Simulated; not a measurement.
**ThRh2Ge2 (ThCr2Si2 type): an atom of Rh hops into a vacancy**

Aim: the barrier for Rh2 to jump 2.93 Å into the empty Rh site beside it, in a 1×1×2 supercell of ThRh2Ge2 (ThCr2Si2 type) with one Rh atom removed. Both ends are relaxed, then joined by a climbing-image band.

Method: DFT PBEsol, scalar-relativistic, plane waves, PAW.

5 further runs of the same task are left out: 5 set aside as unsound or not needed.

### 1 Starting point

The cell holds 9 atoms (Ge4Rh3Th2): a = 5.943 Å, b = 5.943 Å, c = 11.887 Å, α = 139.26°, β = 139.26°, γ = 58.98°.

The empty site lies at (0.00, 2.07, 2.59) Å, and Rh2 starts at (2.07, 0.00, 2.59) Å.

Coordinates:

```xyz
9
Lattice="-2.0690 2.0690 5.1734 2.0690 -2.0690 5.1734 4.1380 4.1380 -10.3467" Properties=species:S:1:pos:R:3 pbc="T T T"
Th    2.0690    2.0690    5.1734
Rh    2.0690    0.0000    2.5867
Ge    0.0000    0.0000    3.9170
Ge    0.0000    0.0000    6.4297
Th    4.1380    4.1380    0.0000
Rh    2.0690    4.1380   -2.5867
Rh    4.1380    2.0690   -2.5867
Ge    2.0690    2.0690   -1.2563
Ge    2.0690    2.0690    1.2563
```

The cell is a 1×1×2 repeat of the one that an earlier session relaxed at this level (17.717 Å³/atom, 0.01 GPa).

### 2 The perfect supercell

Input file input.yaml:

```yaml
crystal:
  lattice:
    - [-2.0689869821, 2.0689869821, 5.1733643906]
    - [2.0689869821, -2.0689869821, 5.1733643906]
    - [4.1379739642, 4.1379739642, -10.3467287812]
  atoms:
    - { symbol: Th, position: [1.0, 1.0, 0.5] }
    - { symbol: Rh, position: [0.75, 0.25, 0.25] }
    - { symbol: Rh, position: [0.25, 0.75, 0.25] }
    - { symbol: Ge, position: [0.3785769766, 0.3785769766, 0.0] }
    - { symbol: Ge, position: [0.6214230234, 0.6214230234, 0.0] }
    - { symbol: Th, position: [1.0, 1.0, 1.0] }
    - { symbol: Rh, position: [0.75, 0.25, 0.75] }
    - { symbol: Rh, position: [0.25, 0.75, 0.75] }
    - { symbol: Ge, position: [0.3785769766, 0.3785769766, 0.5] }
    - { symbol: Ge, position: [0.6214230234, 0.6214230234, 0.5] }
basis:
  ecutwfc: 420
  ecutrho_ratio: 4
kpoints:
  mp_grid: { grid: [4, 4, 4] }
hamiltonian:
  xc: pbesol
scf:
  occupations: { method: gaussian, width: 0.05 }
output:
  forces: true
  stress: true
  eigenvalues: true
```

Started as:

```console
$ dft run input.yaml --threads 8 --pin off --max-ram 12288MiB --backend cpu --events-out ev --progress --plain --runs-dir out
```

What it wrote, shortened:

```text
Warning: RAYON_NUM_THREADS=8 ignored (pool sized by the plan → 8); use --threads N
[...]
Pseudopotentials: kind: paw
Pseudopotential: Th, paw, valence charge 12, recommended cutoff 420 eV (normal), Th.paw
Pseudopotential: Rh, paw, valence charge 17, recommended cutoff 420 eV (normal), Rh.paw
Pseudopotential: Ge, paw, valence charge 14, recommended cutoff 420 eV (normal), Ge.paw
Functional definition: PBEsol
[...]
Crystal: 10 atoms, lattice volume = 177.165 Å³
Basis set: ecut = 420 eV, 3419 PW (Γ), FFT grids on a1+a2+a3, a2, −a1+a2, exchange–correlation on 80×80×80 points (8 copies of the dense FFT grid, shifted against one another)
Bands: 89, of which v1, the nominal top of the filled ones, is band 74 counted from 1 (73 counted from 0)
Symmetry: 16 space group operations
Space group: I4/mmm (ITA 139), of the structure as read, at distance tolerance 5.6e-5 Å
k-points: 21 of 64
[...]
SCF iter   1: F=—  HF=-68490.303690 eV  |F-HF|=—  |Δ(HF+E_count)|=         —  Δρ=7.59e-3  dr2=1.41e-1  ethr=1.77e-3  ⟨swp⟩=5.4  Hψ=5945  notcnv=0  defer=6
[...]
SCF iter   8: F=-68490.287345 eV  HF=-68490.287345 eV  |F-HF|=7.38e-9  |Δ(HF+E_count)|=   6.98e-8  Δρ=3.66e-6  dr2=1.55e-8  ethr=6.76e-11  ⟨swp⟩=9.6  Hψ=7980  notcnv=0
[...]
SCF converged after 8 iterations
Free energy (F): -68490.287345 eV
[...]
E sigma→0 (E₀):  -68490.281343 eV
Entropy (-TS):   -0.012003 eV (-1.200 meV/atom)
Fermi energy:    17.434332 eV
[...]
--- Forces (eV/Å), atoms counted from 1 ---
  atom   1  Th     0.00000000     0.00000000     0.00000000
  atom   2  Rh     0.00000000    -0.00000000     0.00000000
  atom   3  Rh     0.00000000    -0.00000000     0.00000000
  atom   4  Ge     0.00000000     0.00000000     0.04136732
  atom   5  Ge     0.00000000     0.00000000    -0.04136732
  atom   6  Th     0.00000000     0.00000000    -0.00000000
  atom   7  Rh     0.00000000    -0.00000000     0.00000000
  atom   8  Rh     0.00000000     0.00000000     0.00000000
[...]
--- Stress (GPa, compression-positive) ---
       -0.128356      -0.065996       0.000000
       -0.065996      -0.128356       0.000000
       -0.000000       0.000000       0.251465
  P = ⅓ Tr σ = -0.0017 GPa (-0.017 kbar)
--- Band table (eV; the first three rows and the last of 21) ---
[...]
```

Wall time 4.8 s (8 threads of an x86-64 CPU, shared host); peak memory 1.2 GiB.

Read off: volume 17.717 Å³/atom, pressure 0.00 GPa, no gap.

### 3 Relaxing the first end

input.yaml: that of step 2 with these lines changed.

```diff
@@ -7,3 +7,2 @@
     - { symbol: Th, position: [1.0, 1.0, 0.5] }
-    - { symbol: Rh, position: [0.75, 0.25, 0.25] }
     - { symbol: Rh, position: [0.25, 0.75, 0.25] }
@@ -29 +28,4 @@
   eigenvalues: true
+relax:
+  f_tol: 0.03
+  max_steps: 30
```

Started as:

```console
$ dft run input.yaml --threads 8 --pin off --max-ram 12288MiB --backend cpu --events-out ev --progress --plain --runs-dir out
```

What it wrote, shortened:

```text
Warning: output.stress: scf.convergence.dr2_threshold = 1e-7 eV (the SCF's general default) is looser than the 9e-10 eV advised for a printed stress (1e-10 eV for each atom of the cell: 9). What an SCF threshold leaves in a stress goes as its square root, and in the free energy as the [...]
Warning: RAYON_NUM_THREADS=8 ignored (pool sized by the plan → 8); use --threads N
[...]
[... 5 set-up lines as earlier in the session ...]
[...]
Crystal: 9 atoms, lattice volume = 177.165 Å³
Basis set: ecut = 420 eV, 3419 PW (Γ), FFT grids on a1+a2+a3, a2, −a1+a2, exchange–correlation on 80×80×80 points (8 copies of the dense FFT grid, shifted against one another)
Bands: 79, of which v1, the nominal top of the filled ones, is band 66 counted from 1 (65 counted from 0)
Symmetry: 4 space group operations
Space group: C222 (ITA 21), of the structure as read, at distance tolerance 5.6e-5 Å
k-points: 21 of 64 (time reversal used)
[...]
SCF iter   1: F=—  HF=-62149.563754 eV  |F-HF|=—  |Δ(HF+E_count)|=         —  Δρ=6.77e-3  dr2=8.64e-2  ethr=1.77e-3  ⟨swp⟩=5.4  Hψ=5427  notcnv=0  defer=9
[...]
relax step   1: F+E_penalty+E_count = -62149.55294406 eV  Δ(F+E_penalty+E_count) = +0.000e0 eV  max|allowed force component| = 7.782e-1 eV/Å  Δτ_max = 0.0000 Å  (6 SCF iters, dr2 threshold 2.25e-5 eV, accepted)
[...]
relax step   2: F+E_penalty+E_count = -62149.83179740 eV  Δ(F+E_penalty+E_count) = -2.789e-1 eV  max|allowed force component| = 3.601e-1 eV/Å  Δτ_max = 0.1180 Å  (6 SCF iters, dr2 threshold 3.78e-5 eV, accepted)
[...]
relax step   3: F+E_penalty+E_count = -62149.88375663 eV  Δ(F+E_penalty+E_count) = -5.196e-2 eV  max|allowed force component| = 1.950e-1 eV/Å  Δτ_max = 0.0897 Å  (6 SCF iters, dr2 threshold 8.11e-6 eV, accepted)
[...]
SCF iter   6: F=-62149.893836 eV  HF=-62149.893836 eV  |F-HF|=1.71e-8  |Δ(HF+E_count)|=   7.62e-9  Δρ=3.69e-6  dr2=2.46e-8  ethr=1.99e-10  ⟨swp⟩=7.1  Hψ=6104  notcnv=0
[...]
```

### 4 The output, continued: one Rh removed, atoms relaxed

Output, continued, shortened:

```text
relax step   4: F+E_penalty+E_count = -62149.89383621 eV  Δ(F+E_penalty+E_count) = -1.008e-2 eV  max|allowed force component| = 6.579e-2 eV/Å  Δτ_max = 0.0431 Å  (6 SCF iters, dr2 threshold 8.14e-6 eV, accepted)
[...]
relax step   5: F+E_penalty+E_count = -62149.89513524 eV  Δ(F+E_penalty+E_count) = -1.299e-3 eV  max|allowed force component| = 3.278e-3 eV/Å  Δτ_max = 0.0105 Å  (6 SCF iters, accepted)
SCF converged after 6 iterations
Free energy (F): -62149.895135 eV
[...]
E sigma→0 (E₀):  -62149.894155 eV
Entropy (-TS):   -0.001960 eV (-0.218 meV/atom)
Fermi energy:    15.250961 eV
[...]
--- Forces (eV/Å), atoms counted from 1 ---
  atom   1  Th    -0.00233740    -0.00233740     0.00000000
  atom   2  Rh     0.00000000     0.00000000     0.00000000
  atom   3  Ge     0.00327801    -0.00200302    -0.00142951
  atom   4  Ge    -0.00200302     0.00327801     0.00142951
[...]
        0.000000      -0.000000      -6.291777
  P = ⅓ Tr σ = -4.0508 GPa (-40.508 kbar)
--- Band table (eV; the first three rows and the last of 21) ---
[...]
--- Relaxed structure (5 steps of the walk, 5 accepted, 0 SCFs on fresh bases) ---
  F+E_penalty+E_count = -62149.89513524 eV   max|allowed force component| = 3.278e-3 eV/Å
  atoms:
    - { symbol: Th, position: [1.0123577762065874, 1.0123577762065874, 0.5123577762065875] }
    - { symbol: Rh, position: [0.24999999999999997, 0.75, 0.25] }
    - { symbol: Ge, position: [0.41276496252635086, 0.3722900800846294, 0.02269018954656387] }
    - { symbol: Ge, position: [0.6326154165667768, 0.6730902990084984, 0.022690189546563874] }
    - { symbol: Th, position: [0.9876422237934124, 0.9876422237934124, 0.9876422237934124] }
    - { symbol: Rh, position: [0.75, 0.25, 0.75] }
    - { symbol: Rh, position: [0.25, 0.75, 0.75] }
    - { symbol: Ge, position: [0.32690970099150174, 0.3673845834332231, 0.47730981045343607] }
    - { symbol: Ge, position: [0.6277099199153704, 0.587235037473649, 0.47730981045343607] }
```

It took 20 s on 8 threads of an x86-64 CPU, shared host; peak memory 1.1 GiB.

The steps of the relaxation:

```csv
step,energy from step 1 (eV/cell),largest force component (eV/Å)
1,0.0000,0.7782
2,-0.2789,0.3601
3,-0.3308,0.1950
4,-0.3409,0.0658
5,-0.3422,0.0033
```

Step 1 is the start.

The largest move, 0.20 Å, is shared by several atoms, Ge3 among them.

### 5 Relaxing the second end

Rh2 now sits on the site that was empty.

input.yaml: that of step 3 with these lines changed.

```diff
@@ -7,3 +7,3 @@
     - { symbol: Th, position: [1.0, 1.0, 0.5] }
-    - { symbol: Rh, position: [0.25, 0.75, 0.25] }
+    - { symbol: Rh, position: [0.75, 0.25, 0.25] }
     - { symbol: Ge, position: [0.3785769766, 0.3785769766, 0.0] }
```

Started as:

```console
$ dft run input.yaml --threads 8 --pin off --max-ram 12288MiB --backend cpu --events-out ev --progress --plain --runs-dir out
```

What it wrote, shortened:

```text
Warning: output.stress: scf.convergence.dr2_threshold = 1e-7 eV (the SCF's general default) is looser than the 9e-10 eV advised for a printed stress (1e-10 eV for each atom of the cell: 9). What an SCF threshold leaves in a stress goes as its square root, and in the free energy as the [...]
Warning: RAYON_NUM_THREADS=8 ignored (pool sized by the plan → 8); use --threads N
[...]
[... 5 set-up lines as earlier in the session ...]
[...]
Crystal: 9 atoms, lattice volume = 177.165 Å³
Basis set: ecut = 420 eV, 3419 PW (Γ), FFT grids on a1+a2+a3, a2, −a1+a2, exchange–correlation on 80×80×80 points (8 copies of the dense FFT grid, shifted against one another)
Bands: 79, of which v1, the nominal top of the filled ones, is band 66 counted from 1 (65 counted from 0)
[... 2 set-up lines as earlier in the session ...]
k-points: 21 of 64 (time reversal used)
[...]
SCF iter   1: F=—  HF=-62149.563761 eV  |F-HF|=—  |Δ(HF+E_count)|=         —  Δρ=6.78e-3  dr2=8.64e-2  ethr=1.77e-3  ⟨swp⟩=5.4  Hψ=5435  notcnv=0  defer=12
[...]
relax step   1: F+E_penalty+E_count = -62149.55294411 eV  Δ(F+E_penalty+E_count) = +0.000e0 eV  max|allowed force component| = 7.782e-1 eV/Å  Δτ_max = 0.0000 Å  (6 SCF iters, dr2 threshold 2.25e-5 eV, accepted)
[...]
relax step   2: F+E_penalty+E_count = -62149.83179867 eV  Δ(F+E_penalty+E_count) = -2.789e-1 eV  max|allowed force component| = 3.601e-1 eV/Å  Δτ_max = 0.1180 Å  (6 SCF iters, dr2 threshold 3.78e-5 eV, accepted)
[...]
relax step   3: F+E_penalty+E_count = -62149.88376280 eV  Δ(F+E_penalty+E_count) = -5.196e-2 eV  max|allowed force component| = 1.949e-1 eV/Å  Δτ_max = 0.0897 Å  (6 SCF iters, dr2 threshold 8.11e-6 eV, accepted)
[...]
SCF iter   6: F=-62149.893835 eV  HF=-62149.893835 eV  |F-HF|=1.64e-8  |Δ(HF+E_count)|=   7.91e-9  Δρ=3.68e-6  dr2=2.45e-8  ethr=1.99e-10  ⟨swp⟩=7.1  Hψ=6099  notcnv=0
[...]
```

(Part 1 of 2 ends here.)
